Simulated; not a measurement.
**ErTl3Br: properties of a relaxed candidate**

The task, for ErTl3Br: see whether it has a gap, which orbitals make up the states near it and how charge is shared.

Program: an electronic-structure code. Level of theory: DFT PBE, scalar-relativistic, plane waves, PAW; 4f electrons in the core of a trivalent norm-conserving potential. These are calculated values, not measurements.

1 further run of the same task is left out (it didn't finish). Runs told in other sessions of the task aren't counted.

## 1. The structure to begin with

The structure is tetragonal, space group P4/mmm (No. 123). Conventional cell: a = 4.236 Å, b = 4.236 Å, c = 9.517 Å, α = 90.00°, β = 90.00°, γ = 90.00°. Er (site symmetry 4/mmm) has 8 Tl at 3.40 Å in its first shell of neighbours. Tl (site symmetry 4mm) is surrounded by 2 Tl at 3.14 to 3.23 Å and 4 Er at 3.40 Å. Tl (site symmetry 4/mmm) has 4 Br at 3.00 Å and 2 Tl at 3.14 Å in its first shell of neighbours. Around Br (site symmetry 4/mmm) lie 4 Tl at 3.00 Å.

As a file:

```cif
data_structure
_symmetry_space_group_name_H-M 'P4/mmm'
_symmetry_Int_Tables_number 123
_cell_length_a 4.2357
_cell_length_b 4.2357
_cell_length_c 9.5175
_cell_angle_alpha 90.000
_cell_angle_beta 90.000
_cell_angle_gamma 90.000
_cell_volume 170.76
loop_
_atom_site_label
_atom_site_type_symbol
_atom_site_symmetry_multiplicity
_atom_site_Wyckoff_symbol
_atom_site_fract_x
_atom_site_fract_y
_atom_site_fract_z
_atom_site_occupancy
Er1 Er 1 a 0.00000 0.00000 0.00000 1
Tl1 Tl 2 h 0.50000 0.50000 0.16990 1
Tl2 Tl 1 d 0.50000 0.50000 0.50000 1
Br1 Br 1 b 0.00000 0.00000 0.50000 1
```

The cell was relaxed beforehand at this level, from a generated guess; it needn't be the stable form of this composition. At a tolerance of 0.05 Å it has space group P4/mmm (No. 123); it has 34.15 Å³/atom, an uncorrected energy of -0.09 eV/atom over the elements.

## 2. Electronic structure at the relaxed geometry

Contents of input.yaml:

```yaml
crystal:
  lattice:
    - [4.2357121211, 0.0, 0.0]
    - [0.0, 4.2357121211, 0.0]
    - [0.0, 0.0, 9.5174984556]
  atoms:
    - { symbol: Er, position: [0.0, 0.0, 0.0] }
    - { symbol: Tl, position: [0.5, 0.5, 0.1698972856] }
    - { symbol: Tl, position: [0.5, 0.5, 0.8301027144] }
    - { symbol: Tl, position: [0.5, 0.5, 0.5] }
    - { symbol: Br, position: [0.0, 0.0, 0.5] }
basis:
  ecutwfc: 770
kpoints:
  mp_grid: { grid: [10, 10, 4] }
  band_path:
    path:
      - [[0.0, 0.0, 0.0], [0.0, 0.5, 0.0], [0.5, 0.5, 0.0], [0.0, 0.0, 0.0], [0.0, 0.0, 0.5], [0.0, 0.5, 0.5], [0.5, 0.5, 0.5], [0.0, 0.0, 0.5]]
      - [[0.0, 0.5, 0.0], [0.0, 0.5, 0.5]]
      - [[0.5, 0.5, 0.0], [0.5, 0.5, 0.5]]
    npoints: 14
hamiltonian:
  xc: pbe
  pseudopotentials:
    kind: paw
    paw: { Er: "pseudopotentials/pbe/nc/lanthanide_3plus/Er.nc.paw" }
scf:
  occupations: { method: gaussian, width: 0.1 }
  n_extra_bands: 12
output:
  forces: true
  stress: true
  eigenvalues: true
  populations: true
  dos: { projected: true, de: 0.02, nscf_kmesh: { grid: [12, 12, 5] } }
  bader: true
```

Command:

```
dft run input.yaml --threads 1 --pin off --max-ram 2560MiB --backend cpu --events-out ev --progress --plain --runs-dir out
```

Log:

```text
Error: output.bader: true with hamiltonian.pseudopotentials: <unaugmented record beside PAW files> — this reads the all-electron partial waves of every species, and a norm-conserving record has none; drop the request, or put every species on PAW files
```

Wall time 0.09 s (1 thread of Intel Xeon at 2.70GHz, shared host); peak memory 0.082 GiB.

The input was turned down before any cycle.

## 3. Bands, states and charges

input.yaml, as its differences from that of step 2:

```diff
@@ -15,8 +15,2 @@
   mp_grid: { grid: [10, 10, 4] }
-  band_path:
-    path:
-      - [[0.0, 0.0, 0.0], [0.0, 0.5, 0.0], [0.5, 0.5, 0.0], [0.0, 0.0, 0.0], [0.0, 0.0, 0.5], [0.0, 0.5, 0.5], [0.5, 0.5, 0.5], [0.0, 0.0, 0.5]]
-      - [[0.0, 0.5, 0.0], [0.0, 0.5, 0.5]]
-      - [[0.5, 0.5, 0.0], [0.5, 0.5, 0.5]]
-    npoints: 14
 hamiltonian:
@@ -35,2 +29,6 @@
   dos: { projected: true, de: 0.02, nscf_kmesh: { grid: [12, 12, 5] } }
-  bader: true
+  bader: false
+  write_density: true
+  write_potential: true
+  elf: true
+  volumetric_format: npy
```

Command:

```
dft run input.yaml --threads 1 --pin off --max-ram 2560MiB --backend cpu --events-out ev --progress --plain --runs-dir out
```

Log:

```text
Warning: RAYON_NUM_THREADS=1 ignored (pool sized by the plan → 1); use --threads N
Er: read from a norm-conserving record beside PAW files; such a site has no one-centre terms, and under a hybrid no exact exchange with its core (scaled_semilocal), whatever hamiltonian.pseudopotentials.frozen_core_exchange says
scf.n_extra_bands = 12 over 29 filled bands (N_el = 57.0): the run solves 41 bands
Engine: dft, x86_64-unknown-linux-gnu
Pseudopotentials: kind: paw
Pseudopotential: Er, nc, valence charge 11, recommended cutoff 761.918815 eV (normal), <dir>
Pseudopotential: Tl, paw, valence charge 13, recommended cutoff 420 eV (normal), Tl.paw
Pseudopotential: Br, paw, valence charge 7, recommended cutoff 420 eV (normal), Br.paw
Functional definition: PBE
  parameter kappa = 0.804
  parameter beta = 0.06672455060314922
  exchange = pbe_x(kappa = kappa, mu = beta*pi^2/3)
  correlation = pbe_c(beta = beta)
Crystal: 5 atoms, lattice volume = 170.756 Å³
Basis set: ecut = 770 eV, 8351 PW (Γ), exchange–correlation on 80×80×180 points (8 copies of the dense FFT grid, shifted against one another)
Bands: 41, of which v1, the nominal top of the filled ones, is band 29 counted from 1 (28 counted from 0)
Symmetry: 16 space group operations
Space group: P4/mmm (ITA 123), of the structure as read, at distance tolerance 5.5e-5 Å
k-points: 63 of 400
Non-local potential: Er, projectors of the file, l = 0: 2, l = 1: 2, l = 2: 2, l = 3: 1
Non-local potential: Tl, projectors of the file, l = 0: 2, l = 1: 2, l = 2: 2, l = 3: 1
Non-local potential: Br, projectors of the file, l = 0: 2, l = 1: 2, l = 2: 2
PAW form: soft (Blöchl's): semilocal exchange-correlation on the pseudo side does not see the compensation charge
PAW one-centre angular grid: Tl, 590 points (default); XC on 64 Gauss nodes
PAW one-centre angular grid: Br, 110 points (default); XC on 64 Gauss nodes
Initial density: superposition of atomic densities (chi_scale 0.1, normalization cell, long waves kept (reshape's long-wave potential 0.94 eV rms))
Initial wavefunctions: pseudopotential atomic-orbital guess
Functional: x = pbe(κ = 0.804, μ = 0.2195149727645171), c = pbe(β = 0.06672455060314922)
SCF iter   1: F=—  HF=-38360.261973 eV  |F-HF|=—  |Δ(HF+E_count)|=         —  Δρ=1.29e-1  dr2=2.99e2  ethr=3.10e-3  ⟨swp⟩=8.2  Hψ=12419  notcnv=0  defer=31
preconditioner: auto → Kerker (q_TF=auto, 2.272 Å⁻¹)  [metal: Δε(μ)=0.031 eV  Ē_g=11.526 eV  σ=0.100 eV  W_gap=0.17  n_scr=38 (ndim 8)  ℏωp=19.9 eV  f_vac=0.000  D(μ)=5.08/eV (n_scr^D=38)]
SCF iter   2: F=—  HF=-38346.504771 eV  |F-HF|=—  |Δ(HF+E_count)|=    1.38e1  Δρ=3.28e-2  dr2=7.89e0  ethr=3.10e-3  ⟨swp⟩=3.7  Hψ=6470  notcnv=0  defer=330
SCF iter   3: F=—  HF=-38345.440392 eV  |F-HF|=—  |Δ(HF+E_count)|=    1.06e0  Δρ=1.96e-2  dr2=4.79e0  ethr=3.10e-3  ⟨swp⟩=3.0  Hψ=5294  notcnv=0  defer=330
SCF iter   4: F=—  HF=-38344.582230 eV  |F-HF|=—  |Δ(HF+E_count)|=   8.58e-1  Δρ=7.33e-3  dr2=7.70e-1  ethr=3.10e-3  ⟨swp⟩=3.2  Hψ=4898  notcnv=0  defer=332
SCF iter   5: F=—  HF=-38344.522126 eV  |F-HF|=—  |Δ(HF+E_count)|=   6.01e-2  Δρ=3.62e-3  dr2=1.49e-1  ethr=1.35e-3  ⟨swp⟩=2.0  Hψ=3144  notcnv=0  defer=308
SCF iter   6: F=—  HF=-38344.504775 eV  |F-HF|=—  |Δ(HF+E_count)|=   1.74e-2  Δρ=1.23e-3  dr2=1.92e-2  ethr=2.62e-4  ⟨swp⟩=1.7  Hψ=2494  notcnv=0  defer=308
SCF iter   7: F=—  HF=-38344.502240 eV  |F-HF|=—  |Δ(HF+E_count)|=   2.54e-3  Δρ=5.44e-4  dr2=3.12e-3  ethr=3.37e-5  ⟨swp⟩=2.0  Hψ=3124  notcnv=0  defer=307
SCF iter   8: F=—  HF=-38344.501845 eV  |F-HF|=—  |Δ(HF+E_count)|=   3.95e-4  Δρ=2.27e-4  dr2=6.04e-4  ethr=5.47e-6  ⟨swp⟩=2.0  Hψ=3352  notcnv=0  defer=306
SCF iter   9: F=—  HF=-38344.501773 eV  |F-HF|=—  |Δ(HF+E_count)|=   7.23e-5  Δρ=8.82e-5  dr2=1.05e-4  ethr=1.06e-6  ⟨swp⟩=2.0  Hψ=2884  notcnv=0  defer=302
SCF iter  10: F=—  HF=-38344.501763 eV  |F-HF|=—  |Δ(HF+E_count)|=   9.37e-6  Δρ=1.91e-5  dr2=1.35e-6  ethr=1.84e-7  ⟨swp⟩=2.0  Hψ=3036  notcnv=0  defer=301
SCF iter  11: F=—  HF=-38344.501708 eV  |F-HF|=—  |Δ(HF+E_count)|=   5.55e-5  Δρ=6.96e-6  dr2=1.29e-7  ethr=2.36e-9  ⟨swp⟩=2.2  Hψ=4043  notcnv=0  defer=300
SCF iter  12: F=-38344.501708 eV  HF=-38344.501708 eV  |F-HF|=3.81e-9  |Δ(HF+E_count)|=   1.29e-8  Δρ=2.36e-6  dr2=2.26e-8  ethr=1.75e-10  ⟨swp⟩=18.1  Hψ=22457  notcnv=0
SCF 1 converged in 12 iterations: F = -38344.501708 eV  dr2 = 2.26e-8
NSCF: frozen V_eff on 84 k-points
SCF converged after 12 iterations
Free energy (F): -38344.501708 eV
Harris-Foulkes:  -38344.501708 eV  (|F-HF|=3.81e-9)
Internal energy: -38344.480641 eV  (E = F + TS)
E sigma→0 (E₀):  -38344.491174 eV
Entropy (-TS):   -0.021067 eV (-4.213 meV/atom)
Fermi energy:    7.177258 eV
--- Per-component energies (eV) ---
  E_band       = -270.925198
  E_kinetic    = 1433.909904
  E_local      = -4178.379796  (includes V_loc(G=0)·N_el)
  E_nonlocal   = 1015.831766
  E_hartree    = 1511.628306
  E_xc         = -1266.919108
  E_vxc        = -733.316542  (∫ρ·V_xc dr)
  E_paw        = -32740.686804  (= ΣΔE_a)
  E_vpaw       = -832.226711  (= ΣTr[D̂ρ^β])
  E_aug_tail   = 0.000007  (compensation charges beyond the density's cutoff)
  E_ewald      = -4119.864916
  E_smearing   = -0.021067  (= −TS)
  E_closure    = -0.000000  (closes the sum)
  Σ components = -38344.501708   (vs F -38344.501708, Δ=0.00e0)
--- Forces (eV/Å), atoms counted from 1 ---
  atom   1  Er    -0.00000000     0.00000000     0.00000000
  atom   2  Tl     0.00000000     0.00000000    -0.00064030
  atom   3  Tl     0.00000000     0.00000000     0.00064030
  atom   4  Tl    -0.00000000    -0.00000000     0.00000000
  atom   5  Br    -0.00000000    -0.00000000     0.00000000
  max |Σ_I F_I| component: 8.67e-19 eV/Å
--- Stress (GPa, compression-positive) ---
        0.005455       0.000000       0.000000
        0.000000       0.005455       0.000000
        0.000000       0.000000       0.009161
  P = ⅓ Tr σ = 0.0067 GPa (0.067 kbar)
--- Band table (eV; the first three rows and the last of 63) ---
  k-point 0: bands = ["-44.9859", "-18.8060", "-18.6513", "-18.6513", "-7.9208", "-4.5001", "-4.1469", "-4.1469", "-4.1423", "-4.0992", "-4.0876", "-4.0530", "-4.0263", "-4.0263", "-3.9600", "-3.7325", "-3.6792", "-3.6217", "-3.6217", "-3.5807", "-0.6516", "1.1158", "2.2103", "3.9962", "3.9962", "4.3480", "6.8644", "7.4461", "8.4074", "8.4074", "9.2663", "9.5571", "9.6007", "9.6007", "9.7730", "12.1414", "12.9529", "13.2145", "13.3374", "13.3374", "13.8941"]
  k-point 1: bands = ["-44.9859", "-18.8060", "-18.6513", "-18.6513", "-7.9207", "-4.4452", "-4.1648", "-4.1648", "-4.1418", "-4.0999", "-4.0873", "-4.0627", "-4.0534", "-4.0003", "-4.0003", "-3.7325", "-3.6791", "-3.6300", "-3.6300", "-3.5349", "-0.6639", "0.9775", "2.6124", "3.9964", "3.9964", "4.1354", "6.5573", "7.4461", "8.4141", "8.4141", "9.0198", "9.5980", "9.5980", "9.7730", "10.4890", "11.9705", "12.9009", "12.9804", "13.0685", "13.0685", "14.3673"]
  k-point 2: bands = ["-44.9859", "-18.8060", "-18.6513", "-18.6513", "-7.9207", "-4.3464", "-4.1985", "-4.1784", "-4.1784", "-4.1412", "-4.1005", "-4.0870", "-4.0537", "-3.9778", "-3.9778", "-3.7324", "-3.6791", "-3.6390", "-3.6390", "-3.4999", "-0.6764", "0.8804", "3.2042", "3.6819", "3.9965", "3.9965", "6.3043", "7.4462", "8.4209", "8.4209", "9.0255", "9.5951", "9.5951", "9.7730", "11.4016", "11.5812", "12.8559", "12.9152", "12.9152", "12.9354", "14.3226"]
  k-point 62: bands = ["-44.9842", "-18.7981", "-18.6894", "-18.6894", "-7.7248", "-4.3107", "-4.2168", "-4.2168", "-4.1785", "-4.1624", "-4.1079", "-4.0034", "-4.0034", "-3.9758", "-3.9575", "-3.6654", "-3.6654", "-3.5799", "-3.4879", "-3.3846", "0.8752", "1.5113", "2.7527", "2.7527", "3.9624", "4.5527", "6.3117", "6.3117", "6.4197", "6.4197", "6.6577", "8.3993", "10.3748", "10.7515", "11.2359", "11.6338", "12.0158", "12.0158", "12.3117", "12.3117", "13.8936"]
--- Löwdin populations: 5 sites ---
  site symbol       q [e]
     0     Er     10.2946
     1     Tl     13.2823
     2     Tl     13.2823
     3     Tl     12.9161
     4     Br      7.1009
  spilling = 0.002174 (of n_electrons = 57.000000)
```

Run time: 3.3 min. Hardware: 1 thread of Intel Xeon at 2.70GHz, shared host; peak memory 1.3 GiB.

Per atom:

```tsv
atom	Löwdin electrons
Er1	10.29
Tl2	13.28
Tl3	13.28
Tl4	12.92
Br5	7.10
```

States per cell in windows of 1 eV, from dos.tsv and pdos.tsv (zero at the Fermi level):

```csv
from,to,total,Er 5d,Tl 6s,Tl 6p,Br 4p
-7,-6,2.24,0.13,1.44,0.36,0.22
-6,-5,1.17,0.10,0.70,0.21,0.13
-5,-4,1.55,0.11,0.79,0.22,0.40
-4,-3,1.87,0.03,0.10,0.38,1.31
-3,-2,3.06,0.11,0.19,0.49,2.08
-2,-1,2.11,0.18,0.26,0.75,0.66
-1,0,3.69,1.07,0.21,1.95,0.32
0,1,3.08,1.38,0.17,1.34,0.07
1,2,3.77,2.30,0.19,0.99,0.05
2,3,2.78,1.26,0.18,1.07,0.05
3,4,4.60,1.76,0.28,1.81,0.10
4,5,3.15,0.61,0.20,1.66,0.15
5,6,4.22,0.41,0.13,2.22,0.15
```

A further 41 or so states lie below the table's range.

Density in a lattice plane of the grid's cell (edges 4.24 and 9.52 Å, at 0.000 of the third edge), which holds Er and Br.

Values in e/Å³, 12 rows by 6 columns:
```
1.47 0.39 0.09 0.08 0.09 0.39
0.04 0.04 0.06 0.06 0.06 0.04
0.02 0.02 0.03 0.03 0.03 0.02
0.08 0.05 0.02 0.02 0.02 0.05
1.01 0.49 0.08 0.03 0.08 0.49
0.07 1.08 0.16 0.04 0.16 1.08
1.01 0.49 0.08 0.03 0.08 0.49
0.08 0.05 0.02 0.02 0.02 0.05
0.02 0.02 0.03 0.03 0.03 0.02
0.04 0.04 0.06 0.06 0.06 0.04
1.47 0.39 0.09 0.08 0.09 0.39
1.06 2.12 0.11 0.07 0.11 2.12
```
Columns run along the first of these edges and rows up along the second, over one cell in 6 and 12 even steps from the bottom left corner. Atoms in the plane (fractional): Er at (0.00, 0.00), Br at (0.00, 0.50).

ELF in the same plane.

Values, 12 rows by 6 columns:
```
0.83 0.38 0.19 0.41 0.19 0.37
0.03 0.09 0.28 0.30 0.28 0.09
0.03 0.04 0.09 0.12 0.09 0.04
0.51 0.25 0.03 0.02 0.03 0.25
0.89 0.85 0.29 0.02 0.29 0.85
0.01 0.77 0.48 0.03 0.48 0.77
0.89 0.85 0.29 0.02 0.29 0.85
0.51 0.25 0.03 0.02 0.03 0.25
0.03 0.04 0.09 0.12 0.09 0.04
0.03 0.09 0.28 0.30 0.28 0.09
0.83 0.38 0.19 0.41 0.19 0.37
0.01 0.84 0.10 0.35 0.10 0.84
```
Columns run along the first of these edges and rows up along the second, over one cell in 6 and 12 even steps from the bottom left corner. Atoms in the plane (fractional): Er at (0.00, 0.00), Br at (0.00, 0.50).

Both are smooth fields of the valence electrons: close to the nuclei they are not physical.

The highest ELF values outside the cores: 0.89 in the shell around Br, 0.8 Å from Br.

[end of part 1 of 2]
